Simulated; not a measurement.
# C9H15Ga: the cost of one run

The runs use an electronic-structure code, Gaussian basis; one geometry, several basis sets.

Plan: PBE0-D4/def2-SVP; ωB97M-V/def2-SVP; PBE0-D4/def2-QZVPP; ωB97M-V/def2-QZVPP; the functionals' def2-TZVPP values are taken from earlier runs.

**1. The geometry**

All runs share one geometry, relaxed beforehand with PBE0-D4 in a triple-zeta def2 set.

SMILES `C=C[CH2][Ga]([CH2]C=C)[CH2]C=C`, 25 atoms, charge 0, spin multiplicity 1.

Atoms are counted from 1 here; the program's logs count them from 0.

Bond lengths: C1–C2 1.332 Å, C1–H11 1.083 Å, C1–H12 1.086 Å, C2–C3 1.483 Å, C2–H13 1.090 Å, C3–Ga4 1.994 Å, C3–H14 1.092 Å, C3–H15 1.092 Å, Ga4–C5 1.995 Å, Ga4–C8 1.998 Å, C5–C6 1.481 Å, C5–H16 1.086 Å, C5–H17 1.089 Å, C6–C7 1.342 Å, C6–H18 1.089 Å, C7–H19 1.087 Å, C7–H20 1.083 Å, C8–C9 1.478 Å and more. Angles: C2–C1–H11 121.4°, C2–C1–H12 121.5°, H11–C1–H12 117.1°, C1–C2–C3 126.2°, C1–C2–H13 117.9°, C3–C2–H13 115.8°, C2–C3–Ga4 104.7°, C2–C3–H14 111.9°, C2–C3–H15 111.9°, Ga4–C3–H14 108.7°, Ga4–C3–H15 110.4°, H14–C3–H15 109.1°, C3–Ga4–C5 120.0°, C3–Ga4–C8 120.9°, C5–Ga4–C8 119.1°, Ga4–C5–C6 89.2°, Ga4–C5–H16 117.3°, Ga4–C5–H17 109.8° and more.

**2. PBE0-D4 in def2-SVP**

in.yaml

```yaml
crystal:
  periodic: [false, false, false]
  atoms:
    - {symbol: C, position_ang: [0.755861, -3.740320, 0.808458]}
    - {symbol: C, position_ang: [1.149307, -2.850762, -0.101685]}
    - {symbol: C, position_ang: [0.266476, -2.059428, -0.992466]}
    - {symbol: Ga, position_ang: [-0.016442, -0.337126, -0.027373]}
    - {symbol: C, position_ang: [-1.828706, 0.135382, 0.661368]}
    - {symbol: C, position_ang: [-2.226739, 0.520372, -0.712282]}
    - {symbol: C, position_ang: [-1.778939, 1.599645, -1.372195]}
    - {symbol: C, position_ang: [1.489640, 0.947257, 0.241725]}
    - {symbol: C, position_ang: [1.120624, 2.133521, 1.042181]}
    - {symbol: C, position_ang: [0.976326, 3.374750, 0.585990]}
    - {symbol: H, position_ang: [1.468780, -4.245976, 1.448187]}
    - {symbol: H, position_ang: [-0.291142, -4.001075, 0.932498]}
    - {symbol: H, position_ang: [2.215051, -2.636511, -0.176657]}
    - {symbol: H, position_ang: [-0.702154, -2.541675, -1.139754]}
    - {symbol: H, position_ang: [0.727298, -1.879315, -1.965568]}
    - {symbol: H, position_ang: [-2.426240, -0.667589, 1.083554]}
    - {symbol: H, position_ang: [-1.755673, 0.979490, 1.346002]}
    - {symbol: H, position_ang: [-2.827058, -0.200932, -1.264742]}
    - {symbol: H, position_ang: [-1.176613, 2.356045, -0.875986]}
    - {symbol: H, position_ang: [-2.047734, 1.772965, -2.406712]}
    - {symbol: H, position_ang: [2.263746, 0.356021, 0.744496]}
    - {symbol: H, position_ang: [1.879587, 1.225035, -0.741258]}
    - {symbol: H, position_ang: [0.925221, 1.952623, 2.098590]}
    - {symbol: H, position_ang: [0.676371, 4.185620, 1.238683]}
    - {symbol: H, position_ang: [1.163122, 3.621982, -0.455052]}
basis:
  gaussian: {orbitals: def2-SVP}
hamiltonian: {xc: pbe0, dispersion: d4}
output: {orbitals: {seedname: orbitals}}
```

The run is started by

```
$ dft run in.yaml --threads 4 --pin off --events-out ev --progress --plain --max-ram 46080MiB --backend cpu
```

**Question.** How long does this run take on 4 threads of AMD EPYC 7R13, shared host, and how much memory does it need?

About 9 s, with a peak of 1.3 GiB.
